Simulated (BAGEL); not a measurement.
**HF/def2-SVPD (density fitting with qzvpp-jkfit) run of BrClGe (SMILES [Cl][Ge][Br])**

What is the energy change on altering one bond length of BrClGe at HF/def2-SVPD (density fitting with qzvpp-jkfit)? 

The calculation is run with BAGEL 1.2.2.

**1. The structure to begin with**

BrClGe has 3 atoms, charge 0, and is taken as a singlet. SMILES: `[Cl][Ge][Br]`. Geometry: relaxed at PBE0-D4/def2-TZVP.

Bond lengths: Cl1–Ge2 2.181 Å, Ge2–Br3 2.342 Å. Angles: Cl1–Ge2–Br3 100.5°.

**2. The energy at HF/def2-SVPD (density fitting with qzvpp-jkfit)**

Contents of calc.json:

```json
{ "bagel": [

{
  "title": "molecule",
  "basis": "def2-svpd.json",
  "df_basis": "qzvpp-jkfit",
  "angstrom": true,
  "geometry": [
    { "atom": "Cl", "xyz": [    0.416900,    1.650900,    0.399000 ] },
    { "atom": "Ge", "xyz": [   -0.850800,    0.093400,   -0.452200 ] },
    { "atom": "Br", "xyz": [    0.423000,   -1.809000,    0.040000 ] }
  ]
},
{
  "title": "hf"
},
{
  "title": "print",
  "file": "orbitals.molden",
  "orbitals": true
}

]}
```

The basis set def2-SVPD is read from a file made from the Basis Set Exchange's data (not shown).

Command:

```console
$ BAGEL_NUM_THREADS=1 BAGEL calc.json > calc.out
```

Standard output:

```text
* using 1 threads per process

  ===============================================================
  ===============================================================

  *** Geometry ***

  { "atom" : "Cl", "xyz" : [      0.787827,      3.119749,      0.754001 ] },
  { "atom" : "Ge", "xyz" : [     -1.607779,      0.176500,     -0.854534 ] },
  { "atom" : "Br", "xyz" : [      0.799354,     -3.418515,      0.075589 ] },

  Number of auxiliary basis functions:      660

  Since a DF basis is specified, we compute 2- and 3-index integrals:
    o Being stored without compression. Storage requirement is 0.059 GB

  Number of basis functions:      106
  Number of electrons      :       84

    * METHOD: MOLECULE                             0.55

  *** RHF ***

  === Nuclear Repulsion ===
   475.5870900457

      * DIIS with orbital gradients will be used.

  === RHF iteration (def2-svpd.json) ===
      0      -5106.53435819          0.00992773           0.31
      1      -5106.62125756          0.00663363           0.29
      2      -5106.65633678          0.00084053           0.28
      3      -5106.65788252          0.00031929           0.29
      4      -5106.65814731          0.00011602           0.28
      5      -5106.65817993          0.00004069           0.28
      6      -5106.65818423          0.00001125           0.27
      7      -5106.65818448          0.00000263           0.29
      8      -5106.65818449          0.00000110           0.29
      9      -5106.65818450          0.00000044           0.29
     10      -5106.65818450          0.00000014           0.29
     11      -5106.65818450          0.00000005           0.29
     12      -5106.65818450          0.00000002           0.29
     13      -5106.65818450          0.00000001           0.29
    * SCF iteration converged.

    * Permanent dipole moment:
           (    0.728535,    -0.072994,     0.387803) a.u.

    * METHOD: HF                                   4.60

    * METHOD: PRINT                                0.03

  ===============================================================
```

It took 5.4 s on 1 thread of Arm Neoverse V1, shared host; peak memory 0.22 GiB.

**3. The distorted shape**

Contents of input.json:

```json
{ "bagel" : [

{
  "title" : "molecule",
  "basis" : "def2-svpd.json",
  "df_basis" : "qzvpp-jkfit",
  "angstrom" : true,
  "geometry" : [
    { "atom" : "Cl", "xyz" : [       0.034771,       2.221604,       0.251344 ] },
    { "atom" : "Ge", "xyz" : [      -1.232929,       0.664104,      -0.599856 ] },
    { "atom" : "Br", "xyz" : [       0.423000,      -1.809000,       0.040000 ] }
  ]
},

{
  "title" : "hf"
},

{
  "title" : "print",
  "file" : "orbitals.molden",
  "orbitals" : true
}

]}
```

The basis set def2-SVPD is read from a file made from the Basis Set Exchange's data (not shown).

Command:

```console
$ BAGEL_NUM_THREADS=1 BAGEL input.json > input.out
```

Standard output:

```text
* using 1 threads per process

  ===============================================================
  ===============================================================

  *** Geometry ***

  { "atom" : "Cl", "xyz" : [      0.065708,      4.198223,      0.474971 ] },
  { "atom" : "Ge", "xyz" : [     -2.329898,      1.254975,     -1.133564 ] },
  { "atom" : "Br", "xyz" : [      0.799354,     -3.418515,      0.075589 ] },

  Number of auxiliary basis functions:      660

  Since a DF basis is specified, we compute 2- and 3-index integrals:
    o Being stored without compression. Storage requirement is 0.059 GB

  Number of basis functions:      106
  Number of electrons      :       84

    * METHOD: MOLECULE                             0.51

  *** RHF ***

  === Nuclear Repulsion ===
   404.3185422294

      * DIIS with orbital gradients will be used.

  === RHF iteration (def2-svpd.json) ===
      0      -5106.44917037          0.01085586           0.30
      1      -5106.54984557          0.00849198           0.28
      2      -5106.61345484          0.00086891           0.28
      3      -5106.61525748          0.00033728           0.28
      4      -5106.61557946          0.00013935           0.27
      5      -5106.61564580          0.00004978           0.26
      6      -5106.61565466          0.00001447           0.26
      7      -5106.61565521          0.00000518           0.28
      8      -5106.61565528          0.00000260           0.25
      9      -5106.61565530          0.00000109           0.27
     10      -5106.61565530          0.00000029           0.27
     11      -5106.61565530          0.00000013           0.28
     12      -5106.61565530          0.00000006           0.28
     13      -5106.61565530          0.00000002           0.29
     14      -5106.61565530          0.00000001           0.28
    * SCF iteration converged.

    * Permanent dipole moment:
           (    1.703226,    -1.816544,     0.734282) a.u.

    * METHOD: HF                                   4.68

    * METHOD: PRINT                                0.03

  ===============================================================
```

Run time: 5.4 s. Hardware: 1 thread of Arm Neoverse V1, shared host; peak memory 0.22 GiB.

**4. Outcome**

Level: HF/def2-SVPD (density fitting with qzvpp-jkfit).

```
                                                           quantity           value
                                          first shape: total energy  -5106.65818 Eh
                                         first shape: dipole moment          2.11 D
                                           first shape: HOMO energy       -10.34 eV
                                           first shape: LUMO energy        -0.23 eV
                                         first shape: HOMO–LUMO gap        10.11 eV
                                      distorted shape: total energy  -5106.61566 Eh
                                     distorted shape: dipole moment          6.60 D
                                       distorted shape: HOMO energy        -9.92 eV
                                       distorted shape: LUMO energy        -1.31 eV
                                     distorted shape: HOMO–LUMO gap         8.62 eV
energy change with the Ge2–Br3 bond stretched from 2.342 to 3.044 Å        1.157 eV
```

**Reading.** With the Ge2–Br3 bond stretched from 2.342 to 3.044 Å the energy rises by 1.16 eV (112 kJ/mol). The first shape isn't relaxed at this level, so the change isn't measured from a minimum.
